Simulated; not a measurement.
**CsP2: one candidate structure**

Where does CsP2 go from the start given, CrCl2 type (Pnnm, No. 58)?

Program: an electronic-structure code. Level of theory: DFT PBE, scalar-relativistic, plane waves, PAW. These are calculated values, not measurements.

## 1. The structure to begin with

It takes space group Pnnm (No. 58, orthorhombic). The conventional cell has a = 6.423 Å, b = 7.122 Å, c = 3.750 Å, α = 90.00°, β = 90.00°, γ = 90.00°. Cs (site symmetry 2/m) has 4 P at 2.55 Å as nearest neighbours. P (site symmetry m) has 2 Cs at 2.55 Å as nearest neighbours.

Structure file:

```cif
data_structure
_symmetry_space_group_name_H-M 'Pnnm'
_symmetry_Int_Tables_number 58
_cell_length_a 6.4228
_cell_length_b 7.1216
_cell_length_c 3.7500
_cell_angle_alpha 90.000
_cell_angle_beta 90.000
_cell_angle_gamma 90.000
_cell_volume 171.53
loop_
_atom_site_label
_atom_site_type_symbol
_atom_site_symmetry_multiplicity
_atom_site_Wyckoff_symbol
_atom_site_fract_x
_atom_site_fract_y
_atom_site_fract_z
_atom_site_occupancy
Cs1 Cs 2 a 0.00000 0.00000 0.00000 1
P1 P 4 g 0.27800 0.36200 0.00000 1
```

This is candidate A: CrCl2 type (Pnnm, No. 58).

## 2. Probe: one point at the start (candidate A)

Input file input.yaml:

```yaml
crystal:
  lattice:
    - [6.4228021247, 0.0, 0.0]
    - [0.0, 7.1216339595, 0.0]
    - [0.0, 0.0, 3.7500391381]
  atoms:
    - { symbol: Cs, position: [0.0, 0.0, 0.0] }
    - { symbol: Cs, position: [0.5, 0.5, 0.5] }
    - { symbol: P, position: [0.278, 0.362, 0.0] }
    - { symbol: P, position: [0.722, 0.638, 0.0] }
    - { symbol: P, position: [0.778, 0.138, 0.5] }
    - { symbol: P, position: [0.222, 0.862, 0.5] }
basis:
  ecutwfc: 420
kpoints:
  mp_grid: { grid: [4, 4, 6] }
hamiltonian:
  xc: pbe
scf:
  occupations: { method: gaussian, width: 0.1 }
  lower_state_search: "off"
output:
  forces: true
  stress: true
  eigenvalues: true
```

Run with:

```sh
dft run input.yaml --threads 1 --pin off --max-ram 2560MiB --backend cpu --events-out ev --progress --plain --runs-dir out
```

Output, shortened:

```text
Warning: RAYON_NUM_THREADS=1 ignored (pool sized by the plan → 1); use --threads N
[...]
Pseudopotentials: kind: paw
Pseudopotential: Cs, paw, valence charge 9, recommended cutoff 420 eV (normal), Cs.paw
Pseudopotential: P, paw, valence charge 5, recommended cutoff 420 eV (normal), P.paw
Functional definition: PBE
[...]
Crystal: 6 atoms, lattice volume = 171.530 Å³
Basis set: ecut = 420 eV, 3375 PW (Γ), exchange–correlation on 90×96×54 points (8 copies of the dense FFT grid, shifted against one another)
Bands: 25, of which v1, the nominal top of the filled ones, is band 19 counted from 1 (18 counted from 0)
Symmetry: 8 space group operations
Space group: Pnnm (ITA 58), of the structure as read, at distance tolerance 5.6e-5 Å
[...]
Free energy (F): -14350.162162 eV
[...]
E sigma→0 (E₀):  -14350.138557 eV
Entropy (-TS):   -0.047211 eV (-7.868 meV/atom)
Fermi energy:    5.449610 eV
[...]
--- Forces (eV/Å), atoms counted from 1 ---
  atom   1  Cs     0.00000000     0.00000000     0.00000000
  atom   2  Cs     0.00000000     0.00000000     0.00000000
  atom   3  P     -1.84062873    -1.00845126     0.00000000
  atom   4  P      1.84062873     1.00845126     0.00000000
  atom   5  P     -1.84062873     1.00845126     0.00000000
  atom   6  P      1.84062873    -1.00845126     0.00000000
[...]
--- Stress (GPa, compression-positive) ---
       11.659586       0.000000       0.000000
        0.000000       6.457500       0.000000
        0.000000       0.000000      16.311309
  P = ⅓ Tr σ = 11.4761 GPa (114.761 kbar)
--- Band table (eV; the first three rows and the last of 36) ---
[... band rows left out ...]
[...]
```

Wall time 12 s (1 thread of Arm Neoverse V2, shared host); peak memory 0.43 GiB.

From the probe: pressure 11.5 GPa, largest force 2.10 eV/Å, gap on this mesh none (metal). Stress or forces are large, so a loose relaxation on a coarse mesh comes first.

[end of part 1 of 3]
